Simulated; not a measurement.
# MoS3: one candidate structure, part 2 of 2

Aim: relax MoS3 from this start, BiF3 (D0_3) type (Fm-3m, No. 225), and see where it ends.

DFT PBE, scalar-relativistic, plane waves, PAW.

## 4. Coarse relaxation (candidate A)

input.yaml reads:

```yaml
crystal:
  lattice:
    - [0.0, 3.0712524029, 3.0712524029]
    - [3.0712524029, 0.0, 3.0712524029]
    - [3.0712524029, 3.0712524029, 0.0]
  atoms:
    - { symbol: Mo, position: [0.0, 0.0, 0.0] }
    - { symbol: S, position: [0.5, 0.5, 0.5] }
    - { symbol: S, position: [0.25, 0.25, 0.25] }
    - { symbol: S, position: [0.75, 0.75, 0.75] }
basis:
  ecutwfc: 420
kpoints:
  mp_grid: { grid: [6, 6, 6] }
hamiltonian:
  xc: pbe
scf:
  occupations: { method: gaussian, width: 0.1 }
  lower_state_search: "off"
output:
  forces: true
  stress: true
  eigenvalues: true
relax:
  adjacent_minimum: "off"
  f_tol: 0.04
  max_steps: 70
  cell: { stress_tol: 0.4 }
```

Run with:

```console
$ dft run input.yaml --threads 1 --pin off --max-ram 2560MiB --backend cpu --events-out ev --progress --plain --runs-dir out
```

What it wrote, cut to the lines that bear on the results:

```text
Warning: RAYON_NUM_THREADS=1 ignored (pool sized by the plan → 1); use --threads N
[...]
Pseudopotentials: kind: paw
Pseudopotential: Mo, paw, valence charge 14, recommended cutoff 420 eV (normal), Mo.paw
Pseudopotential: S, paw, valence charge 6, recommended cutoff 420 eV (normal), S.paw
Functional definition: PBE
[...]
Crystal: 4 atoms, lattice volume = 57.940 Å³
Basis set: ecut = 420 eV, 1139 PW (Γ), exchange–correlation on 60×60×60 points (8 copies of the dense FFT grid, shifted against one another)
Bands: 20, of which v1, the nominal top of the filled ones, is band 16 counted from 1 (15 counted from 0)
Symmetry: 48 space group operations
Space group: Fm-3m (ITA 225), of the structure as read, at distance tolerance 3.9e-5 Å
k-points: 16 of 216
[...]
SCF iter   1: F=—  HF=-7660.370163 eV  |F-HF|=—  |Δ(HF+E_count)|=         —  Δρ=9.91e-3  dr2=4.99e-2  ethr=1.77e-3  ⟨swp⟩=5.0  Hψ=1549  notcnv=0
[...]
--- Stress (GPa, compression-positive) ---
       -0.127987      -0.000000      -0.000000
       -0.000000      -0.127987       0.000000
       -0.000000      -0.000000      -0.127987
  P = ⅓ Tr σ = -0.1280 GPa (-1.280 kbar)
--- Band table (eV; the first three rows and the last of 16) ---
  k-point 0: bands = ["-47.6166", "-21.6574", "-21.6574", "-21.6574", "-3.1649", "2.3216", "3.7767", "7.6877", "7.6877", "7.6877", "9.2546", "9.2546", "9.2546", "12.2256", "12.2256", "13.5580", "13.5580", "13.5580", "16.6255", "16.6255"]
[...]
--- Relaxed structure (1 steps of the walk, 1 accepted, 1 SCFs on fresh bases) ---
  F+E_penalty+E_count = -7660.36249837 eV   max|allowed force component| = 2.082e-17 eV/Å   (the final SCF, on the basis selected at the relaxed cell)
  cell:  # Å, volume = 57.9397 Å³
    - [0.0, 3.0712524029, 3.0712524029]
    - [3.0712524029, 0.0, 3.0712524029]
    - [3.0712524029, 3.0712524029, 0.0]
  atoms:
    - { symbol: Mo, position: [0.0, 0.0, 0.0] }
    - { symbol: S, position: [0.5, 0.5, 0.5] }
    - { symbol: S, position: [0.25, 0.25, 0.25] }
    - { symbol: S, position: [0.75, 0.75, 0.75] }
```

It took 2.9 s on 1 thread of Intel Xeon Platinum 8488C (Sapphire Rapids), shared host; peak memory 0.36 GiB.

Relaxation path:

```csv
step,energy from step 1 (eV/cell),largest force component (eV/Å),pressure (GPa),volume (Å³)
1,0.0000,0.0000,-0.13,57.94
2,0.0000,0.0000,-0.13,57.94
```

Step 1 is the start. Step 2 repeats the geometry before it on a plane-wave basis chosen anew for that cell, so its energy need not be comparable with the rows above.

Lengths and angles in the start's conventional setting:

|  | before | after | change |
| --- | --- | --- | --- |
| a (Å) | 6.143 | 6.143 | 0.0 % |
| b (Å) | 6.143 | 6.143 | 0.0 % |
| c (Å) | 6.143 | 6.143 | 0.0 % |
| volume (Å³/atom) | 14.48 | 14.48 | 0.0 % |
| shortest distance (Å) | 2.660 | 2.660 | 0.0 % |
| space group (0.01 Å) | Fm-3m | Fm-3m | same |

The run keeps the 48 symmetry operations of the start, so it could not have lowered the symmetry.

## 5. Full relaxation (candidate A)

Edit input.yaml of step 4 so:

```diff
@@ -13,3 +13,3 @@
 kpoints:
-  mp_grid: { grid: [6, 6, 6] }
+  mp_grid: { grid: [14, 14, 14] }
 hamiltonian:
@@ -18,3 +18,2 @@
   occupations: { method: gaussian, width: 0.1 }
-  lower_state_search: "off"
 output:
@@ -25,4 +24,4 @@
   adjacent_minimum: "off"
-  f_tol: 0.04
-  max_steps: 70
-  cell: { stress_tol: 0.4 }
+  f_tol: 0.01
+  max_steps: 80
+  cell: { stress_tol: 0.05 }
```

Run with:

```console
$ dft run input.yaml --threads 1 --pin off --max-ram 2560MiB --backend cpu --events-out ev --progress --plain --runs-dir out
```

What it wrote:

```text
Warning: RAYON_NUM_THREADS=1 ignored (pool sized by the plan → 1); use --threads N
[... 9 set-up lines as earlier in the session ...]
Crystal: 4 atoms, lattice volume = 57.940 Å³
Basis set: ecut = 420 eV, 1139 PW (Γ), exchange–correlation on 60×60×60 points (8 copies of the dense FFT grid, shifted against one another)
Bands: 20, of which v1, the nominal top of the filled ones, is band 16 counted from 1 (15 counted from 0)
[... 2 set-up lines as earlier in the session ...]
k-points: 104 of 2744
[... 5 set-up lines as earlier in the session ...]
Initial density: superposition of atomic densities (neutral atoms: chi_scale 0, normalization atom), corrected by the library's trained network
[... 2 set-up lines as earlier in the session ...]
SCF iter   1: F=—  HF=-7660.346754 eV  |F-HF|=—  |Δ(HF+E_count)|=         —  Δρ=9.34e-3  dr2=4.24e-2  ethr=1.77e-3  ⟨swp⟩=5.0  Hψ=9982  notcnv=0
preconditioner: auto → Kerker (q_TF=auto, 2.471 Å⁻¹)  [metal: Δε(μ)=0.019 eV  Ē_g=7.549 eV  σ=0.100 eV  W_gap=0.11  n_scr=14 (ndim 8)  ℏωp=23.9 eV  f_vac=0.000  D(μ)=2.67/eV (n_scr^D=14)]
SCF iter   2: F=—  HF=-7660.342762 eV  |F-HF|=—  |Δ(HF+E_count)|=   3.99e-3  Δρ=4.99e-3  dr2=1.33e-2  ethr=1.32e-4  ⟨swp⟩=1.0  Hψ=2912  notcnv=0
SCF iter   3: F=—  HF=-7660.340998 eV  |F-HF|=—  |Δ(HF+E_count)|=   1.76e-3  Δρ=4.67e-4  dr2=1.26e-4  ethr=4.16e-5  ⟨swp⟩=2.3  Hψ=3057  notcnv=0
SCF iter   4: F=—  HF=-7660.341001 eV  |F-HF|=—  |Δ(HF+E_count)|=   2.23e-6  Δρ=1.06e-4  dr2=3.50e-6  ethr=3.92e-7  ⟨swp⟩=2.1  Hψ=3131  notcnv=0
SCF iter   5: F=—  HF=-7660.341019 eV  |F-HF|=—  |Δ(HF+E_count)|=   1.84e-5  Δρ=1.75e-5  dr2=1.69e-7  ethr=1.10e-8  ⟨swp⟩=2.8  Hψ=3430  notcnv=0
SCF iter   6: F=-7660.341019 eV  HF=-7660.341019 eV  |F-HF|=7.18e-10  |Δ(HF+E_count)|=  7.73e-10  Δρ=4.02e-6  dr2=6.97e-9  ethr=3.13e-10  ⟨swp⟩=3.7  Hψ=6574  notcnv=0
SCF 1 converged in 6 iterations: F = -7660.341019 eV  dr2 = 6.97e-9
relax step   1: F+E_penalty+E_count = -7660.34101907 eV  Δ(F+E_penalty+E_count) = +0.000e0 eV  max|allowed force component| = 8.529e-18 eV/Å  Δτ_max = 0.0000 Å  P = -0.255 GPa  Ω = 57.940 Å³  (6 SCF iters, dr2 threshold 1.00e-7 eV, accepted)
Crystal: 4 atoms, lattice volume = 57.813 Å³
Initial density: handed on by an earlier stage of this run
Initial wavefunctions: those handed on with the density
iter 1 solved again at ethr=5.44e-8 eV; its pass at ethr=3.10e-3 eV (dr2=1.74e-5 eV) is discarded
SCF iter   1: F=—  HF=-7660.341103 eV  |F-HF|=—  |Δ(HF+E_count)|=         —  Δρ=1.32e-4  dr2=1.73e-5  ethr=5.44e-8  ⟨swp⟩=2.0  Hψ=11997  notcnv=0
preconditioner: auto → Kerker (q_TF=auto, 2.472 Å⁻¹)  [metal: Δε(μ)=0.019 eV  Ē_g=7.549 eV  σ=0.100 eV  W_gap=0.11  n_scr=14 (ndim 8)  ℏωp=23.9 eV  f_vac=0.000  D(μ)=2.68/eV (n_scr^D=26)]
SCF iter   2: F=—  HF=-7660.341118 eV  |F-HF|=—  |Δ(HF+E_count)|=   1.47e-5  Δρ=7.47e-5  dr2=5.54e-6  ethr=5.41e-8  ⟨swp⟩=1.0  Hψ=2080  notcnv=0
iter 3 did not close the SCF: its close was put off for the readings that it lacked (scf_convergence_deferred on its scf_iter line)
SCF iter   3: F=-7660.341117 eV  HF=-7660.341117 eV  |F-HF|=5.06e-8  |Δ(HF+E_count)|=   9.63e-7  Δρ=1.11e-5  dr2=8.93e-8  ethr=1.73e-8  ⟨swp⟩=2.1  Hψ=2836  notcnv=0
iter 4 did not close the SCF: its close was put off for the readings that it lacked (scf_convergence_deferred on its scf_iter line)
SCF iter   4: F=-7660.341117 eV  HF=-7660.341117 eV  |F-HF|=2.71e-10  |Δ(HF+E_count)|=   1.95e-8  Δρ=2.09e-6  dr2=1.44e-9  ethr=2.79e-10  ⟨swp⟩=2.1  Hψ=2982  notcnv=0
iter 5 did not close the SCF: its close was put off for the readings that it lacked (scf_convergence_deferred on its scf_iter line)
SCF iter   5: F=-7660.341117 eV  HF=-7660.341117 eV  |F-HF|=5.46e-12  |Δ(HF+E_count)|=  1.31e-10  Δρ=3.48e-7  dr2=5.90e-11  ethr=4.49e-12  ⟨swp⟩=2.3  Hψ=3232  notcnv=0
SCF iter   6: F=-7660.341117 eV  HF=-7660.341117 eV  |F-HF|=9.09e-13  |Δ(HF+E_count)|=  8.19e-12  Δρ=5.58e-8  dr2=1.91e-12  ethr=1.00e-12  ⟨swp⟩=1.0  Hψ=4576  notcnv=0
SCF 2 converged in 6 iterations: F = -7660.341117 eV  dr2 = 1.91e-12
relax step   2: F+E_penalty+E_count = -7660.34111664 eV  Δ(F+E_penalty+E_count) = -9.757e-5 eV  max|allowed force component| = 1.197e-16 eV/Å  Δτ_max = 0.0000 Å  P = +0.052 GPa  Ω = 57.813 Å³  energy of the carried Pulay correction = +1.672e-5 eV  (6 SCF iters, dr2 threshold 1.62e-7 eV, accepted)
Crystal: 4 atoms, lattice volume = 57.834 Å³
iter 1 solved again at ethr=1.52e-9 eV; its pass at ethr=3.10e-3 eV (dr2=4.85e-7 eV) is discarded
SCF iter   1: F=—  HF=-7660.341101 eV  |F-HF|=—  |Δ(HF+E_count)|=         —  Δρ=2.21e-5  dr2=4.77e-7  ethr=1.52e-9  ⟨swp⟩=2.0  Hψ=12001  notcnv=0
preconditioner: auto → Kerker (q_TF=auto, 2.472 Å⁻¹)  [metal: Δε(μ)=0.019 eV  Ē_g=7.547 eV  σ=0.100 eV  W_gap=0.11  n_scr=14 (ndim 8)  ℏωp=23.9 eV  f_vac=0.000  D(μ)=2.68/eV (n_scr^D=26)]
SCF iter   2: F=—  HF=-7660.341117 eV  |F-HF|=—  |Δ(HF+E_count)|=   1.65e-5  Δρ=1.27e-5  dr2=1.58e-7  ethr=1.49e-9  ⟨swp⟩=1.0  Hψ=2080  notcnv=0
iter 3 did not close the SCF: its close was put off for the readings that it lacked (scf_convergence_deferred on its scf_iter line)
SCF iter   3: F=-7660.341117 eV  HF=-7660.341117 eV  |F-HF|=7.13e-10  |Δ(HF+E_count)|=   2.71e-8  Δρ=1.83e-6  dr2=1.65e-9  ethr=4.94e-10  ⟨swp⟩=2.4  Hψ=2964  notcnv=0
iter 4 did not close the SCF: its close was put off for the readings that it lacked (scf_convergence_deferred on its scf_iter line)
SCF iter   4: F=-7660.341117 eV  HF=-7660.341117 eV  |F-HF|=1.55e-11  |Δ(HF+E_count)|=  4.11e-10  Δρ=2.97e-7  dr2=4.52e-11  ethr=5.17e-12  ⟨swp⟩=2.2  Hψ=3310  notcnv=0
iter 5 did not close the SCF: its close was put off for the readings that it lacked (scf_convergence_deferred on its scf_iter line)
SCF iter   5: F=-7660.341117 eV  HF=-7660.341117 eV  |F-HF|=1.82e-12  |Δ(HF+E_count)|=  1.82e-12  Δρ=7.31e-8  dr2=2.27e-12  ethr=1.00e-12  ⟨swp⟩=1.0  Hψ=2080  notcnv=0
iter 6 did not close the SCF: its close was put off for the readings that it lacked (scf_convergence_deferred on its scf_iter line)
SCF iter   6: F=-7660.341117 eV  HF=-7660.341117 eV  |F-HF|=1.82e-12  |Δ(HF+E_count)|=  1.82e-12  Δρ=1.09e-8  dr2=4.32e-14  ethr=1.00e-12  ⟨swp⟩=1.0  Hψ=2080  notcnv=0
SCF iter   7: F=-7660.341117 eV  HF=-7660.341117 eV  |F-HF|=1.82e-12  |Δ(HF+E_count)|=    0.00e0  Δρ=2.48e-9  dr2=3.25e-15  ethr=1.00e-12  ⟨swp⟩=1.0  Hψ=4576  notcnv=0
SCF 3 converged in 7 iterations: F = -7660.341117 eV  dr2 = 3.25e-15
relax step   3: F+E_penalty+E_count = -7660.34111725 eV  Δ(F+E_penalty+E_count) = -6.159e-7 eV  max|allowed force component| = 5.089e-17 eV/Å  Δτ_max = 0.0000 Å  P = -0.000 GPa  Ω = 57.834 Å³  energy of the carried Pulay correction = +1.391e-5 eV  (7 SCF iters, dr2 threshold 6.66e-9 eV, accepted)
Initial wavefunctions: pseudopotential atomic-orbital guess (no wavefunctions were taken with the density)
iter 1 solved again at ethr=2.53e-8 eV; its pass at ethr=3.10e-3 eV (dr2=8.10e-6 eV) is discarded
SCF iter   1: F=—  HF=-7660.341088 eV  |F-HF|=—  |Δ(HF+E_count)|=         —  Δρ=2.15e-6  dr2=4.29e-10  ethr=2.53e-8  ⟨swp⟩=3.1  Hψ=16269  notcnv=0
eigensolver tolerance schedule: the retry pair's looser diagonalisation over-reported the residual by 18874.85 of it (diagonalisation noise at 0.18 of the residual, at the tolerance the schedule requests for it); recorded, not acted on — ethr = c·dr2/N_el stays at c = 1.0e-1
SCF iter   2: F=—  HF=-7660.341104 eV  |F-HF|=—  |Δ(HF+E_count)|=   1.67e-5  Δρ=1.15e-6  dr2=1.36e-10  ethr=1.34e-12  ⟨swp⟩=3.3  Hψ=4907  notcnv=0
iter 3 did not close the SCF: its close was put off for the readings that it lacked (scf_convergence_deferred on its scf_iter line)
SCF iter   3: F=-7660.341104 eV  HF=-7660.341104 eV  |F-HF|=1.46e-11  |Δ(HF+E_count)|=  6.55e-11  Δρ=4.52e-7  dr2=1.97e-11  ethr=1.00e-12  ⟨swp⟩=1.0  Hψ=2080  notcnv=0
iter 4 did not close the SCF: its close was put off for the readings that it lacked (scf_convergence_deferred on its scf_iter line)
SCF iter   4: F=-7660.341104 eV  HF=-7660.341104 eV  |F-HF|=1.82e-12  |Δ(HF+E_count)|=  2.00e-11  Δρ=2.64e-8  dr2=1.26e-13  ethr=1.00e-12  ⟨swp⟩=1.0  Hψ=2080  notcnv=0
iter 5 did not close the SCF: its close was put off for the readings that it lacked (scf_convergence_deferred on its scf_iter line)
SCF iter   5: F=-7660.341104 eV  HF=-7660.341104 eV  |F-HF|=9.09e-13  |Δ(HF+E_count)|=  9.09e-13  Δρ=6.90e-9  dr2=1.95e-14  ethr=1.00e-12  ⟨swp⟩=1.0  Hψ=2080  notcnv=0
iter 6 did not close the SCF: its close was put off for the readings that it lacked (scf_convergence_deferred on its scf_iter line)
SCF iter   6: F=-7660.341104 eV  HF=-7660.341104 eV  |F-HF|=0.00e0  |Δ(HF+E_count)|=  9.09e-13  Δρ=1.63e-9  dr2=1.65e-15  ethr=1.00e-12  ⟨swp⟩=1.0  Hψ=2080  notcnv=0
SCF iter   7: F=-7660.341104 eV  HF=-7660.341104 eV  |F-HF|=3.64e-12  |Δ(HF+E_count)|=    0.00e0  Δρ=5.41e-10  dr2=9.97e-17  ethr=1.00e-12  ⟨swp⟩=1.0  Hψ=4576  notcnv=0
SCF 4 converged in 7 iterations: F = -7660.341104 eV  dr2 = 9.97e-17
relax step   4: F+E_penalty+E_count = -7660.34110445 eV  Δ(F+E_penalty+E_count) = +1.281e-5 eV  max|allowed force component| = 8.558e-17 eV/Å  Δτ_max = 0.0000 Å  P = -0.000 GPa  Ω = 57.834 Å³  stress off target by 1.90e-4 GPa  SCF on the basis re-selected at this cell (its energy is not comparable with the rows above)  (7 SCF iters)
basis re-selected at this cell: Δ(F+E_penalty+E_count) = +1.281e-5 eV, ΔP = -0.000 GPa vs the last step (what re-selecting the basis moved, of the pressure what is left beyond the Pulay correction that the steps carried, after the strain that the cell walked since its last selection, with what the two solves' SCF thresholds leave and, on support functions, any second-order correction that the steps lacked; it is no measure of the basis error at this ecutwfc). This SCF's stress stands 1.90e-4 GPa from its target on what of the cell is left free (relax.cell.stress_tol is 5.00e-2 GPa) and its largest allowed force component is 8.56e-17 eV/Å (relax.f_tol is 1.00e-2 eV/Å): within both
SCF converged after 7 iterations
Free energy (F): -7660.341104 eV
Harris-Foulkes:  -7660.341104 eV  (|F-HF|=3.64e-12)
Internal energy: -7660.327688 eV  (E = F + TS)
E sigma→0 (E₀):  -7660.334396 eV
Entropy (-TS):   -0.013417 eV (-3.354 meV/atom)
Fermi energy:    13.968035 eV
--- Per-component energies (eV) ---
  E_band       = -36.161387
  E_kinetic    = 759.612479
  E_local      = -1185.976833  (includes V_loc(G=0)·N_el)
  E_nonlocal   = 230.221202
  E_hartree    = 404.740470
  E_xc         = -474.530583
  E_vxc        = -491.361311  (∫ρ·V_xc dr)
  E_paw        = -5001.481756  (= ΣΔE_a)
  E_vpaw       = -158.137900  (= ΣTr[D̂ρ^β])
  E_aug_tail   = 0.000035  (compensation charges beyond the density's cutoff)
  E_ewald      = -2392.912702
  E_smearing   = -0.013417  (= −TS)
  E_closure    = -0.000000  (closes the sum)
  Σ components = -7660.341104   (vs F -7660.341104, Δ=0.00e0)
--- Forces (eV/Å), atoms counted from 1 ---
  atom   1  Mo    -0.00000000     0.00000000    -0.00000000
  atom   2  S      0.00000000     0.00000000    -0.00000000
  atom   3  S      0.00000000     0.00000000    -0.00000000
  atom   4  S     -0.00000000    -0.00000000    -0.00000000
  max |Σ_I F_I| component: 3.01e-17 eV/Å
--- Stress (GPa, compression-positive) ---
       -0.000190      -0.000000      -0.000000
       -0.000000      -0.000190      -0.000000
       -0.000000      -0.000000      -0.000190
  P = ⅓ Tr σ = -0.0002 GPa (-0.002 kbar)
--- Band table (eV; the first three rows and the last of 104) ---
  k-point 0: bands = ["-47.5792", "-21.6210", "-21.6210", "-21.6210", "-3.1468", "2.3469", "3.8219", "7.7053", "7.7053", "7.7053", "9.2863", "9.2863", "9.2863", "12.2533", "12.2533", "13.5899", "13.5899", "13.5899", "16.6659", "16.6659"]
  k-point 1: bands = ["-47.5791", "-21.6221", "-21.6212", "-21.6212", "-3.0951", "2.2600", "3.7135", "7.6812", "7.6890", "7.6890", "9.2611", "9.2611", "9.6751", "12.3890", "12.3890", "13.2382", "13.5324", "13.5324", "16.7000", "16.7000"]
  k-point 2: bands = ["-47.5790", "-21.6251", "-21.6216", "-21.6216", "-2.9419", "2.0142", "3.4228", "7.6306", "7.6306", "7.8094", "9.2362", "9.2362", "10.5712", "12.4965", "12.7160", "12.7160", "13.3970", "13.3970", "16.8008", "16.8008"]
  k-point 103: bands = ["-47.5783", "-21.6370", "-21.6338", "-21.6285", "-0.1801", "0.1065", "0.3331", "5.8002", "8.0590", "8.9684", "10.0926", "11.2511", "12.1195", "13.0745", "13.2199", "13.3794", "13.7189", "15.2150", "16.0292", "16.1035"]
--- Relaxed structure (3 steps of the walk, 3 accepted, 1 SCFs on fresh bases) ---
  F+E_penalty+E_count = -7660.34110445 eV   max|allowed force component| = 8.558e-17 eV/Å   (the final SCF, on the basis selected at the relaxed cell)
  cell:  # Å, volume = 57.8340 Å³
    - [-8.240171959448337e-35, 3.0693835125486957, 3.0693835125486957]
    - [3.0693835125486957, -2.0063027379526383e-34, 3.0693835125486957]
    - [3.0693835125486957, 3.0693835125486957, -2.0182450161547373e-34]
  atoms:
    - { symbol: Mo, position: [3.9326642262597104e-35, -5.826977232958954e-35, -1.897247354702616e-35] }
    - { symbol: S, position: [0.5, 0.5, 0.5] }
    - { symbol: S, position: [0.25, 0.25, 0.25] }
    - { symbol: S, position: [0.75, 0.75, 0.75] }
```

Run time: 18 s. Hardware: 1 thread of Intel Xeon Platinum 8488C (Sapphire Rapids), shared host; peak memory 0.45 GiB.

Step by step:

```csv
step,energy from step 1 (eV/cell),largest force component (eV/Å),pressure (GPa),volume (Å³)
1,0.0000,0.0000,-0.25,57.94
2,-0.0001,0.0000,0.05,57.81
3,-0.0001,0.0000,0.00,57.83
4,-0.0001,0.0000,0.00,57.83
```

Step 1 is the start. Step 4 repeats the geometry before it on a plane-wave basis chosen anew for that cell, so its energy need not be comparable with the rows above.

Lengths and angles in the start's conventional setting:

|  | before | after | change |
| --- | --- | --- | --- |
| a (Å) | 6.143 | 6.139 | -0.1 % |
| b (Å) | 6.143 | 6.139 | -0.1 % |
| c (Å) | 6.143 | 6.139 | -0.1 % |
| volume (Å³/atom) | 14.48 | 14.46 | -0.2 % |
| shortest distance (Å) | 2.660 | 2.658 | -0.1 % |
| space group (0.01 Å) | Fm-3m | Fm-3m | same |

Forces and stress were held to the start's 48 operations: a distortion of lower symmetry was not tested.

## 6. What came out

What follows sums up all 2 parts.

Formation energies count from the elements, computed with the same settings in runs not shown here.

Rows marked E are candidates relaxed earlier by the same steps.

```
candidate                               start  space group at the end  atoms  volume (Å³/atom)  energy above the lowest (meV/atom)  gap on the mesh (eV)  formation energy (eV/atom)  largest moment (μB)
        A   BiF3 (D0_3) type (Fm-3m, No. 225)                   Fm-3m      4             14.46                                 0.0                  0.00                      +0.467                 0.00
       E1  Cu3Au (L1_2) type (Pm-3m, No. 221)                   Pm-3m      4             15.61                               452.2                  0.00                      +0.919                 1.37
```

What this shows: A (Fm-3m) is lowest, 452 meV/atom under E1. Other structures, not tried here, may lie lower. The lowest formation energy here, +0.47 eV/atom, is positive, so the elements lie lower than the structures tried; another structure of the compound can lie lower.
